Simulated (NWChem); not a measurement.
Total energies of imidazole (C3H4N2)

```
N
H 1 1.0129
C 1 1.3670 2 126.54
N 3 1.3129 1 111.64 2 180.00
C 4 1.3731 3 105.58 1 0.00
C 5 1.3777 4 110.56 3 0.00
H 6 1.0871 5 132.56 4 180.00
H 5 1.0896 4 121.76 3 180.00
H 3 1.0906 4 126.13 5 180.00
```
Charge 0, spin multiplicity 1.

The numbers come from NWChem runs, not from measurements. All single points use one geometry, from B3LYP/def2-SVP, a minimum by its harmonic frequencies.

Basis set: STO-3G (29 functions).

| method | total energy (Ha) |
|---|---|
| RHF | -221.98530 |
| MP2 | -222.27363 |
| B2PLYP | -222.97975 |
| PBE | -223.07190 |
| B3LYP | -223.32571 |
| LC-wPBE (omega 0.3 per bohr) | -223.15858 |
| CCSD(T) | -222.33077 |

Total energies of different functionals aren't comparable as a measure of quality: only differences taken within one method are. 

The correlated methods keep 5 core orbitals frozen. B3LYP has NWChem's definition, with VWN1-RPA local correlation. Coupled-cluster values serve here as a point of comparison, not as the truth.
